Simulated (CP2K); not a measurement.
# HfHCl3O (SMILES [OH][Hf]([Cl])([Cl])[Cl]) at GFN2-xTB

What is the vertical electron affinity of HfHCl3O at GFN2-xTB? 

Program for the calculation: CP2K 2026.2.

2 further runs of the same task are left out: 1 that didn't finish, 1 set aside as unsound or not needed.

## Step 1: Starting point

HfHCl3O has 6 atoms, charge 0, and is taken as a singlet. As SMILES, `[OH][Hf]([Cl])([Cl])[Cl]`. Geometry: a GFN2-xTB relaxation, a rough one for these elements and not checked as a minimum.

Bond lengths: O1–Hf2 1.833 Å, Hf2–Cl3 2.245 Å, Hf2–Cl4 2.245 Å, Hf2–Cl5 2.246 Å, O1–H6 0.963 Å. Angles: O1–Hf2–Cl3 105.1°, O1–Hf2–Cl4 105.2°, O1–Hf2–Cl5 126.1°, Cl3–Hf2–Cl4 104.6°, Cl3–Hf2–Cl5 107.3°, Cl4–Hf2–Cl5 106.8°, Hf2–O1–H6 124.9°.

## Step 2: Energy and forces at GFN2-xTB

Contents of molecule.xyz:

```xyz
6

O     -0.545910     0.556920     1.356550
Hf     0.142870     0.178140    -0.299320
Cl     1.813260    -1.272870     0.081650
Cl    -1.438070    -1.039000    -1.327910
Cl     0.887130     1.677130    -1.797910
H     -0.859280    -0.100320     1.986930
```

Contents of molecule.inp:

```
&GLOBAL
 PROJECT molecule
 RUN_TYPE ENERGY_FORCE
 PRINT_LEVEL MEDIUM
&END GLOBAL

&FORCE_EVAL
 METHOD QS
 &DFT
  &QS
   METHOD XTB
   EPS_DEFAULT 1.0E-10
   &XTB
    GFN_TYPE TBLITE
    &TBLITE
     METHOD GFN2
    &END TBLITE
    CHECK_ATOMIC_CHARGES F
   &END XTB
  &END QS
  &POISSON
   PERIODIC NONE
   POISSON_SOLVER ANALYTIC
  &END POISSON
  &SCF
   SCF_GUESS ATOMIC
   EPS_SCF 1.0E-07
   MAX_SCF 150
   ADDED_MOS 2
   &DIAGONALIZATION
    ALGORITHM STANDARD
   &END DIAGONALIZATION
   &MIXING
    METHOD DIRECT_P_MIXING
    ALPHA 0.4
   &END MIXING
   &SMEAR ON
    METHOD FERMI_DIRAC
    ELECTRONIC_TEMPERATURE [K] 300
   &END SMEAR
  &END SCF
  &PRINT
   &MOMENTS
    PERIODIC F
    REFERENCE COM
    MAX_MOMENT 1
   &END MOMENTS
   &MO ON
    ENERGIES T
    OCCUPATION_NUMBERS T
    NDIGITS 6
    &EACH
     QS_SCF 0
    &END EACH
    ADD_LAST NUMERIC
   &END MO
   &HIRSHFELD OFF
   &END HIRSHFELD
  &END PRINT
 &END DFT
 &SUBSYS
  &CELL
   ABC 19.3 18.9 19.8
   PERIODIC NONE
  &END CELL
  &TOPOLOGY
   COORD_FILE_NAME molecule.xyz
   COORD_FILE_FORMAT XYZ
   &CENTER_COORDINATES
   &END CENTER_COORDINATES
  &END TOPOLOGY
 &END SUBSYS
 &PRINT
  &FORCES ON
  &END FORCES
 &END PRINT
&END FORCE_EVAL
```

Started as:

```bash
$ OMP_NUM_THREADS=1 cp2k.psmp -i molecule.inp > molecule.out 2>&1
```

What it wrote:

```text
CP2K| version string:                                       CP2K version 2026.2
 CP2K| Input file name                                              molecule.inp

 GLOBAL| Basis set file name                                           BASIS_SET
 GLOBAL| Potential file name                                           POTENTIAL
 GLOBAL| Coordinate file name                                       molecule.xyz
 GLOBAL| Method name                                                        CP2K
 GLOBAL| Project name                                                   molecule
 GLOBAL| Run type                                                   ENERGY_FORCE
 GLOBAL| FFT library                                                       FFTW3
 GLOBAL| Diagonalization library                                       ScaLAPACK
 GLOBAL| Global print level                                               MEDIUM
 GLOBAL| Total number of message passing processes                             1
 GLOBAL| Number of threads for this process                                    1
 GLOBAL| CPU model name                          Intel(R) Xeon(R) Platinum 8488C

 CELL| Volume [angstrom^3]:                                          7222.446000
 CELL| Vector a [angstrom]:      19.300     0.000     0.000   |a| =    19.300000
 CELL| Vector b [angstrom]:       0.000    18.900     0.000   |b| =    18.900000
 CELL| Vector c [angstrom]:       0.000     0.000    19.800   |c| =    19.800000
 CELL| Angle (b,c), alpha [degree]:                                    90.000000
 CELL| Angle (a,c), beta  [degree]:                                    90.000000
 CELL| Angle (a,b), gamma [degree]:                                    90.000000
 CELL| Numerically orthorhombic:                                             YES
 CELL| Periodicity                                                          NONE

 GENERATE|  Preliminary Number of Bonds generated:                             0
 GENERATE|  Achieved consistency in connectivity generation.

                  #####   #####        #     #   #     #       #
                 #     # #     #      #    ##### #     #   # #####  ####
                 #     # #           #       #   ###   #       #   #    #
                 #     #  #####     #        #   #  #  #   #   #   ######
                 #   # #       #   #         #   #   # #   #   #   #
                 #    #  #     #  #          #   #  #  # # #   #    #   #
                  #### #  #####  #           #   ###   ##  #   #     ###

                                   GFN2-xTB
                                 Version 0.0

 xTB| Parameter file                                             xTB1_parameters
 xTB| Basis expansion STO-NG                                                   6
 xTB| Basis expansion STO-NG for Hydrogen                                      4
 xTB| Repulsive pair potential accuracy                               0.1000E-09
 xTB| Repulsive enhancement factor                                      0.000000
 xTB| Halogen interaction potential                                            T
 xTB| Halogen interaction potential cutoff radius                         20.000
 xTB| Nonbonded interactions                                                   F
 xTB| vdW potential type:                                              DFTD3(BJ)
 xTB| D3 Dispersion: Parameter                                         dftd3.dat
 xTB| Huckel constants ks kp kd                        1.850     2.250     2.000
 xTB| Huckel constants ksp k2sh                                  2.080     2.850
 xTB| Mataga-Nishimoto exponent                                            2.000
 xTB| Repulsion potential exponent                                         1.500
 xTB| Coordination number scaling kcn(s) kcn(p) kc     0.006    -0.003    -0.005
 xTB| Electronegativity scaling                                           -0.007
 xTB| Halogen potential scaling kxr kx2                          1.300     0.440
 xTB| SCC mixer:                                                       AUTO
 xTB| tblite accuracy:                                                 1.000E+00
 xTB| tblite SCC mixer damping:                                            0.400
 xTB| tblite SCC mixer iterations:                                           250
 xTB| tblite SCC mixer memory:                                               250
 xTB| tblite SCC mixer solver:                                         GVD
 xTB| tblite SCC mixer omega0:                                         1.000E-02
 xTB| tblite SCC mixer min weight:                                     1.000E+00
 xTB| tblite SCC mixer max weight:                                     1.000E+05
 xTB| tblite SCC mixer weight factor:                                  1.000E-02

 ATOMIC KIND INFORMATION

  1. Atomic kind: O                                     Number of atoms:       1

     Orbital Basis Set                                                 O _STO-4G

       Number of orbital shell sets:                                           2
       Number of orbital shells:                                               2
       Number of primitive Cartesian functions:                                8
       Number of Cartesian basis functions:                                    4
       Number of spherical basis functions:                                    4
       Norm type:                                                              3

     AE Potential information for                                         Oxygen
       Gaussian exponent of the core charge distribution:               3.753049
       Electronic configuration (s p d ...):                       2   4   0   0

[... 117 lines left out ...]
  Step     Update method      Time    Convergence         Total energy    Change
[... 74 lines left out ...]
  *** SCF run converged in    72 steps ***

  Core Hamiltonian energy:                                    -19.93379645534781
  Repulsive potential energy:                                   0.04628362477837
  Electrostatic energy:                                         0.07426516360929
  Self-consistent dispersion energy:                           -0.00491857241462
  Non-self consistent dispersion energy:                        0.00000640301651
  Correction for halogen bonding:                               0.00000000000000
  Electronic entropic energy:                                  -0.00000000000000
  Fermi energy:                                                -0.41850683006701

  Total energy:                                               -19.81815983635826
  Total energy (extrapolated to T->0):                        -19.81815983635826

 MULLIKEN POPULATION ANALYSIS

  # Atom   Element   Kind        Atomic population                    Net charge
       1     O          1                 6.460938                     -0.460938
       2     Hf         2                 3.533533                      0.466467
       3     Cl         3                 7.112947                     -0.112947
       4     Cl         3                 7.112132                     -0.112132
       5     Cl         3                 7.134083                     -0.134083
       6     H          4                 0.646368                      0.353632
 # Total charge                          32.000000                      0.000000

 TB_DIPOLE| Dipole type                                             non-periodic
 TB_DIPOLE| Ref. Point [Bohr]      18.26106649      17.58926671      17.66799184
 TB_DIPOLE| Moment [a.u.]          -0.27985612      -0.32822354       0.60184540
 TB_DIPOLE| Moment [Debye]         -0.71132323      -0.83426095       1.52973828
 TB_DIPOLE| Derivative [a.u.]       0.00000000       0.00000000       0.00000000

 MO| EIGENVALUES AND OCCUPATION NUMBERS
 MO|
 MO|  Index      Eigenvalue [a.u.]        Eigenvalue [eV]             Occupation
 MO|      1              -1.114134             -30.317141               2.000000
 MO|      2              -1.113532             -30.300738               2.000000
 MO|      3              -1.103408             -30.025251               2.000000
[... 37 lines of this table left out ...]
 MO|     41               0.723571              19.689369               0.000000
 MO| Sum:                                                              32.000000
 MO| E(Fermi):           -0.418507 a.u.        -11.388150 eV
 MO| Band gap:            0.070403 a.u.          1.915770 eV

 ENERGY| Total FORCE_EVAL ( QS ) energy [hartree]            -19.818159836358262

 FORCES| Atomic forces [hartree/bohr]
 FORCES|   Atom     x               y               z               |f|
 FORCES|      1  4.53809788E-03 -1.47079373E-03 -1.07926696E-02   1.17999697E-02
 FORCES|      2 -9.69341681E-04 -4.80262158E-03  1.25122625E-03   5.05671479E-03
 FORCES|      3 -9.51419748E-03  8.09174211E-03 -2.91014856E-03   1.28243990E-02
 FORCES|      4  9.47127549E-03  6.66025757E-03  5.38220133E-03   1.27684056E-02
 FORCES|      5 -4.19795442E-03 -8.57779545E-03  8.58692941E-03   1.28427705E-02
 FORCES|      6  6.72120207E-04  9.92110813E-05 -1.51753879E-03   1.66268229E-03
 FORCES| Sum    -1.58293517E-17 -3.67273486E-18 -2.25514052E-17
 FORCES| Total atomic force                                       2.77961010E-17

 MEMORY| Estimated peak process memory [MiB]                                 189

 -------------------------------------------------------------------------------
 ----                             MULTIGRID INFO                            ----
 -------------------------------------------------------------------------------
 total grid count     :          1406              cutoff [a.u.]            1.00

 -------------------------------------------------------------------------------
 -                                                                             -
 -                                T I M I N G                                  -
 -                                                                             -
 -------------------------------------------------------------------------------
 SUBROUTINE                       CALLS  ASD         SELF TIME        TOTAL TIME
                                MAXIMUM       AVERAGE  MAXIMUM  AVERAGE  MAXIMUM
 CP2K                                 1  1.0    0.007    0.007    0.346    0.346
 qs_forces                            1  2.0    0.000    0.000    0.325    0.325
 qs_energies                          1  3.0    0.000    0.000    0.317    0.317
 scf_env_do_scf                       1  4.0    0.000    0.000    0.307    0.307
 scf_env_do_scf_inner_loop           72  5.0    0.026    0.026    0.307    0.307
 qs_scf_new_mos                      72  6.0    0.002    0.002    0.233    0.233
 cp_dbcsr_plus_fm_fm_t               74  8.0    0.002    0.002    0.104    0.104
 calculate_dm_sparse                 73  7.0    0.001    0.001    0.104    0.104
 dbcsr_multiply_generic              74  9.0    0.004    0.004    0.074    0.074
 eigensolver                         73  7.0    0.003    0.003    0.055    0.055
 copy_dbcsr_to_fm                   145  7.5    0.003    0.003    0.049    0.049
 dbcsr_complete_redistribute        293  9.2    0.017    0.017    0.045    0.045
 cp_fm_syevd                         73  8.0    0.001    0.001    0.043    0.043
 make_m2s                           148 10.0    0.002    0.002    0.040    0.040
 qs_diis_b_step                      71  7.0    0.002    0.002    0.038    0.038
 -------------------------------------------------------------------------------

 -------------------------------------------------------------------------------
```

Wall time 1.4 s (1 thread of Intel Xeon Platinum 8488C (Sapphire Rapids), shared host); peak memory 0.19 GiB.

(Part 1 of 2 ends here.)
